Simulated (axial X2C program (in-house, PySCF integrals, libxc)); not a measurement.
**All-electron X2C curves of SeMn**

Aim: find the lowest determinant of SeMn, scan the bond at several levels and fit the constants, once spin-free and once with spin–orbit coupling.

Method: all-electron X2C, Se dyall-cv3z, Mn dyall-cv3z; program: an in-house X2C program for linear molecules on PySCF integrals.

All values are calculated.

### 1 Set-up

task.json reads:

```json
{
 "zs": [
  34,
  25
 ],
 "q": 0,
 "bas": [
  "dyall-cv3z",
  "dyall-cv3z"
 ],
 "levels": [
  "PBE0",
  "HF",
  "TPSSh"
 ],
 "cc": true,
 "r0": 2.12,
 "thr": -2.0,
 "nmax": 90,
 "npts": 10,
 "nst": 2,
 "ntry": 6
}
```

Keys: zs atomic numbers; q charge; bas basis sets; levels methods (HF also brings MP2); cc coupled cluster on or off; r0 starting distance in Å; thr threshold in hartree for freezing inner shells (an s shell follows its p shell); nmax most natural virtual spinors; npts points asked for on the curve; nst determinants followed; ntry starts of the search.

Launch:

```bash
$ python so2c.py task.json out
```

Spin-free means the one-electron spin-free X2C Hamiltonian; two-component (2c) means X2C with spin–orbit coupling and atomic mean-field two-electron Coulomb and Gaunt terms. Basis: Se dyall-cv3z contracted to [8s9p6d4f1g], Mn dyall-cv3z contracted to [9s10p6d3f2g]; Gaussian nuclei, density fitting. Masses: Se 79.917 u, Mn 54.938 u.

Notation: σ, π±, δ± give the projection m of an orbital's angular momentum (0, ±1, ±2), α and β its spin, Λ and M_S the sums; ω is the projection of a spinor's total angular momentum and Ω the sum. Logs are in hartree.

The results follow Hamiltonian by Hamiltonian and level by level.

### 2 Which state to follow

PBE0 moves the distance from 2.120 Å to 2.194 Å and compares determinants there.

Spin-free determinants:

| ΔE (eV) | state | open shells |
| --- | --- | --- |
| 0.00 | M_S = 5/2, Λ = 0 | beyond closed shells: σα, π+α, π-α, δ+α, δ-α |
| 0.93 | M_S = 5/2, Λ = 1 | beyond closed shells: 2 × σα, π+α, δ+α, δ-α |
| 1.18 | M_S = 3/2, Λ = 1 | beyond closed shells: π+α, δ+α, δ-α |
| 1.25 | M_S = 7/2, Λ = 1 | beyond closed shells: 2 × σα, 2 × π+α, π+β, 2 × π-α, δ+α, δ-α |
| 1.60 | M_S = 5/2, Λ = 1 | beyond closed shells: 2 × π+α, π+β, 2 × π-α, δ+α, δ-α |
| 1.92 | M_S = 3/2, Λ = 0 | beyond closed shells: σα, π+β, π-α, δ+α, δ-α |
| 1.92 | M_S = 3/2, Λ = 2 | beyond closed shells: σα, π+α, π+β, δ+α, δ-α |

Two-component determinants:

| ΔE (eV) | state | open shells |
| --- | --- | --- |
| 0.00 | Ω = 5/2 | excess of +ω over −ω: ω = 5/2 |
| 0.84 | Ω = 3/2 | excess of +ω over −ω: ω = 1/2, ω = -3/2, ω = 5/2 |
| 1.03 | Ω = 7/2 | excess of +ω over −ω: 2 × ω = 1/2, ω = 5/2 |
| 1.09 | Ω = 1/2 | excess of +ω over −ω: ω = -1/2, ω = -3/2, ω = 5/2 |
| 1.16 | Ω = 9/2 | excess of +ω over −ω: ω = 1/2, ω = 3/2, ω = 5/2 |
| 1.51 | Ω = 7/2 | excess of +ω over −ω: ω = -1/2, ω = 3/2, ω = 5/2 |
| 1.70 | Ω = 3/2 | excess of +ω over −ω: 2 × ω = -1/2, ω = 5/2 |

### 3 PBE0, spin-free

State followed: M_S = 5/2, Λ = 0 (beyond closed shells: σα, π+α, π-α, δ+α, δ-α). The scan is laid around 2.194 Å, a first estimate of the minimum, and this SCF restarts from the orbitals of the search.

Output at 2.194 Å:

```text
spin-free X2C-1e  PBE0
basis functions 210  fitting functions 1187  grid points 5800
iter        total energy     max residual
   1      -3588.073818434     3.10e-05
   2      -3588.073818323     1.07e-04
   3      -3588.073818458     5.04e-06
   4      -3588.073818460     4.91e-06
converged
one-electron -5387.19876119  Coulomb 1734.96050852  exact exchange -34.57194087  xc functional -106.27758540  nuclear repulsion 205.01396047
```

Along the bond, energies from the lowest point:

| R (Å) | E (eV) | μ (D) | HOMO (eV) | LUMO (eV) | iterations |
| --- | --- | --- | --- | --- | --- |
| 1.909 | 0.9682 | 4.80 | -6.02 | -2.74 | 14 |
| 1.996 | 0.3972 | 5.21 | -5.99 | -2.97 | 12 |
| 2.062 | 0.1546 | 5.50 | -5.96 | -3.12 | 12 |
| 2.128 | 0.0317 | 5.75 | -5.91 | -3.26 | 12 |
| 2.194 | 0.0000 | 5.97 | -5.87 | -3.39 | 4 |
| 2.271 | 0.0486 | 6.18 | -5.82 | -3.52 | 12 |
| 2.348 | 0.1628 | 6.35 | -5.77 | -3.63 | 12 |
| 2.446 | 0.3721 | 6.52 | -5.71 | -3.74 | 12 |
| 2.567 | 0.6792 | 6.68 | -5.64 | -3.82 | 12 |
| 2.743 | 1.1535 | 6.89 | -5.55 | -3.85 | 13 |

Dipoles are positive if Mn is the positive end.

Outer orbitals at the reference distance:

```json
{"symmetry": "σβ", "occupied": "yes", "ε (eV)": "-17.66", "atomic character": "76% Se s, 10% Mn p, 7% Mn d"}
{"symmetry": "σα", "occupied": "yes", "ε (eV)": "-17.55", "atomic character": "75% Se s, 9% Mn p, 9% Mn d"}
{"symmetry": "π+α", "occupied": "yes", "ε (eV)": "-10.58", "atomic character": "96% Mn d, 3% Se p"}
{"symmetry": "π-α", "occupied": "yes", "ε (eV)": "-10.58", "atomic character": "96% Mn d, 3% Se p"}
{"symmetry": "δ-α", "occupied": "yes", "ε (eV)": "-10.53", "atomic character": "100% Mn d"}
{"symmetry": "δ+α", "occupied": "yes", "ε (eV)": "-10.53", "atomic character": "100% Mn d"}
{"symmetry": "σα", "occupied": "yes", "ε (eV)": "-10.44", "atomic character": "87% Mn d, 7% Se p, 4% Se s"}
{"symmetry": "σβ", "occupied": "yes", "ε (eV)": "-7.81", "atomic character": "72% Se p, 11% Mn s, 10% Mn d"}
{"symmetry": "σα", "occupied": "yes", "ε (eV)": "-7.39", "atomic character": "48% Mn s, 44% Se p, 4% Mn d"}
{"symmetry": "π-β", "occupied": "yes", "ε (eV)": "-6.29", "atomic character": "73% Se p, 20% Mn d, 7% Mn p"}
{"symmetry": "π+β", "occupied": "yes", "ε (eV)": "-6.29", "atomic character": "73% Se p, 20% Mn d, 7% Mn p"}
{"symmetry": "π+α", "occupied": "yes", "ε (eV)": "-5.87", "atomic character": "79% Se p, 15% Mn p, 6% Mn d"}
{"symmetry": "π-α", "occupied": "yes", "ε (eV)": "-5.87", "atomic character": "79% Se p, 15% Mn p, 6% Mn d"}
{"symmetry": "σα", "occupied": "no", "ε (eV)": "-3.39", "atomic character": "40% Mn p, 29% Se p, 26% Mn s"}
{"symmetry": "σβ", "occupied": "no", "ε (eV)": "-2.67", "atomic character": "65% Mn s, 16% Mn p, 14% Mn d"}
{"symmetry": "π+β", "occupied": "no", "ε (eV)": "-1.48", "atomic character": "76% Mn d, 13% Mn p, 10% Se p"}
{"symmetry": "π-β", "occupied": "no", "ε (eV)": "-1.48", "atomic character": "76% Mn d, 13% Mn p, 10% Se p"}
```

PBE0 fields in the half plane through the axis: z from -2.4 to 4.5 Å across, distance from the axis 0.15 to 2.25 Å upwards; Se lies at z = 0 and Mn at z = 2.194 Å; the ELF is damped to zero where the density is low.

log10 density (e/bohr³). Ten even steps from ' ' (-4.45 ) to '@' (1.42 ):
```
    ......::::::::::::::::::::::::::......      
  ....::::::--------------------::::::::....    
  ..::::------========----------------::::....  
....::----========================------::::....
..::::--====++++++++++++======++++====----::....
..::----==++++******++++++++++****++====--::::..
..::--====++**######**++++**######**++==----::..
..::--==++++**%%@@%%****++**%%@@%%##**==----::..
```

ELF. Ten even steps from '0' (0.00 ) to '9' (0.83 ):
```
000001233332222222110000
000123566654433443321000
000246788876544433332100
001368999987643223332100
002579999998631222222100
013689854588523553211100
013688425237428997211100
014787292916449529310000
```

Re = 2.188 Å, ωe = 368 cm⁻¹, ωexe = 1.13 cm⁻¹, Be = 0.1081 cm⁻¹, De = 2.79 eV, μ = 5.95 D.

### 4 HF, spin-free

The SCF at the reference distance of 2.194 Å:

```text
spin-free X2C-1e  HF
basis functions 210  fitting functions 1187  grid points 5800
iter        total energy     max residual
   1      -3585.512055665     1.70e-01
   2      -3585.563316027     2.65e-02
   3      -3585.571823344     1.35e-02
   4      -3585.574675171     6.43e-03
   5      -3585.576922074     3.57e-03
   6      -3585.578018965     2.94e-03
   7      -3585.578838072     2.34e-03
   8      -3585.579514725     1.16e-03
   9      -3585.579632626     5.45e-04
  10      -3585.579685071     2.83e-04
  11      -3585.579703514     1.06e-04
  12      -3585.579707597     3.73e-05
  13      -3585.579707790     2.06e-05
  14      -3585.579707808     6.38e-06
  15      -3585.579707811     2.19e-06
  16      -3585.579707812     6.63e-07
converged
one-electron -5386.16428332  Coulomb 1734.09083318  exact exchange -138.52021815  xc functional 0.00000000  nuclear repulsion 205.01396047
```

Re = 2.411 Å, ωe = 254.2 cm⁻¹, ωexe = 0.708 cm⁻¹, Be = 0.08905 cm⁻¹, De = 0.919 eV, μ = 5.65 D.

### 5 TPSSh, spin-free

The SCF at the reference distance of 2.194 Å:

```text
spin-free X2C-1e  TPSSh
basis functions 210  fitting functions 1187  grid points 5800
iter        total energy     max residual
   1      -3588.513991584     2.49e-02
   2      -3588.515480737     7.79e-03
   3      -3588.507402353     2.74e-02
   4      -3588.515226456     1.44e-02
   5      -3588.516585249     1.51e-03
   6      -3588.516623468     4.06e-04
   7      -3588.516630749     3.90e-04
   8      -3588.516632120     1.14e-04
   9      -3588.516632242     1.20e-05
  10      -3588.516632247     8.25e-06
  11      -3588.516632248     1.82e-06
converged
one-electron -5386.91793988  Coulomb 1734.63889934  exact exchange -13.82173000  xc functional -127.42982219  nuclear repulsion 205.01396047
```

Re = 2.174 Å, ωe = 377 cm⁻¹, ωexe = 1.07 cm⁻¹, Be = 0.1095 cm⁻¹, De = 3.23 eV, μ = 5.56 D.

### 6 Correlated methods, spin-free

Correlated methods: 13 electrons correlated (frozen shells, counted by type: Se 3 s, 2 p, 1 d; Mn 3 s, 2 p), 277 virtual spinors in MP2, 90 natural virtuals in coupled cluster.

Output of the correlated part at 2.194 Å:

```text
correlated 13  virtual 277  natural virtual 90  E(MP2) -0.269522253  MP2 remainder -0.015227417
iter   CCSD correlation   residual
   1     -0.268049912   1.23e-01
   2     -0.276181954   6.58e-02
   3     -0.280722016   4.20e-02
   4     -0.282673967   2.41e-02
   5     -0.283382779   9.19e-03
   6     -0.283528320   3.57e-03
   7     -0.283551034   1.48e-03
   8     -0.283550667   7.53e-04
   9     -0.283552246   3.78e-04
  10     -0.283556038   1.71e-04
  11     -0.283557036   6.32e-05
  12     -0.283557623   2.41e-05
  13     -0.283557512   1.14e-05
  14     -0.283557669   6.26e-06
  15     -0.283557785   3.34e-06
  16     -0.283557862   1.47e-06
  17     -0.283557891   5.26e-07
  18     -0.283557902   2.40e-07
(T) -0.012625115  T1 0.0700  D1 0.1924  max T2 0.076
```

T1 in the output is the amplitude norm over the root of the electron number; divide by √2 for the Lee–Taylor value.

MP2: No constants are quoted: the reference is strongly spin-contaminated.

CCSD: Re = 2.238 Å, ωe = 331 cm⁻¹, ωexe = 1.22 cm⁻¹, Be = 0.1034 cm⁻¹, De = 1.77 eV. T1 at Re = 0.050 (Lee–Taylor, the printed value over √2).

CCSD(T): Re = 2.226 Å, ωe = 340 cm⁻¹, ωexe = 1.24 cm⁻¹, Be = 0.1045 cm⁻¹, De = 1.91 eV. T1 at Re = 0.050 (Lee–Taylor, the printed value over √2).

### 7 A higher determinant, spin-free

State: M_S = 5/2, Λ = 1 (beyond closed shells: 2 × σα, π+α, δ+α, δ-α).

Output at the reference distance:

```text
spin-free X2C-1e  PBE0
basis functions 210  fitting functions 1187  grid points 5800
iter        total energy     max residual
   1      -3588.039607004     2.29e-05
   2      -3588.039606985     5.50e-05
   3      -3588.039607017     7.12e-06
   4      -3588.039607017     1.75e-06
converged
one-electron -5385.16533822  Coulomb 1732.95838846  exact exchange -34.58455199  xc functional -106.26206575  nuclear repulsion 205.01396047
```

| R (Å) | E above the lowest PBE0 point (eV) |
| --- | --- |
| 1.909 | 2.706 |
| 1.996 | 1.891 |
| 2.062 | 1.459 |
| 2.128 | 1.148 |
| 2.194 | 0.931 |
| 2.271 | 0.772 |
| 2.348 | 0.692 |
| 2.446 | 0.676 |
| 2.567 | 0.750 |

No constants are quoted: too few points lie around the minimum for a second fit to confirm the first.

### 8 The spin-free curves together

Energy (eV) of the followed determinant, spin-free, from each level's lowest point:

| R (Å) | PBE0 | HF | MP2 (spin-contaminated) | CCSD | CCSD(T) | TPSSh |
| --- | --- | --- | --- | --- | --- | --- |
| 1.909 | 0.968 | 2.077 | 1.079 | n/a | n/a | 0.895 |
| 1.996 | 0.397 | 1.216 | 0.456 | 0.561 | 0.525 | 0.348 |
| 2.062 | 0.155 | 0.771 | 0.190 | 0.262 | 0.235 | 0.123 |
| 2.128 | 0.032 | 0.456 | 0.051 | 0.087 | 0.071 | 0.016 |
| 2.194 | 0.000 | 0.242 | 0.000 | 0.007 | 0.000 | 0.000 |
| 2.271 | 0.049 | 0.088 | 0.016 | 0.000 | 0.005 | 0.066 |
| 2.348 | 0.163 | 0.013 | 0.087 | 0.060 | 0.077 | 0.196 |
| 2.446 | 0.372 | 0.000 | 0.228 | 0.202 | 0.233 | 0.425 |
| 2.567 | 0.679 | 0.073 | 0.446 | n/a | n/a | 0.757 |
| 2.743 | 1.154 | 0.281 | 0.807 | n/a | n/a | 1.267 |

[end of part 1 of 2]

Run times: 13 timed runs behind this (inputs of 2 atoms) needed 4.3 to 75 s of wall time each (median 11 s), on one thread of Arm Neoverse V1. The hosts were shared, so the times are rough.
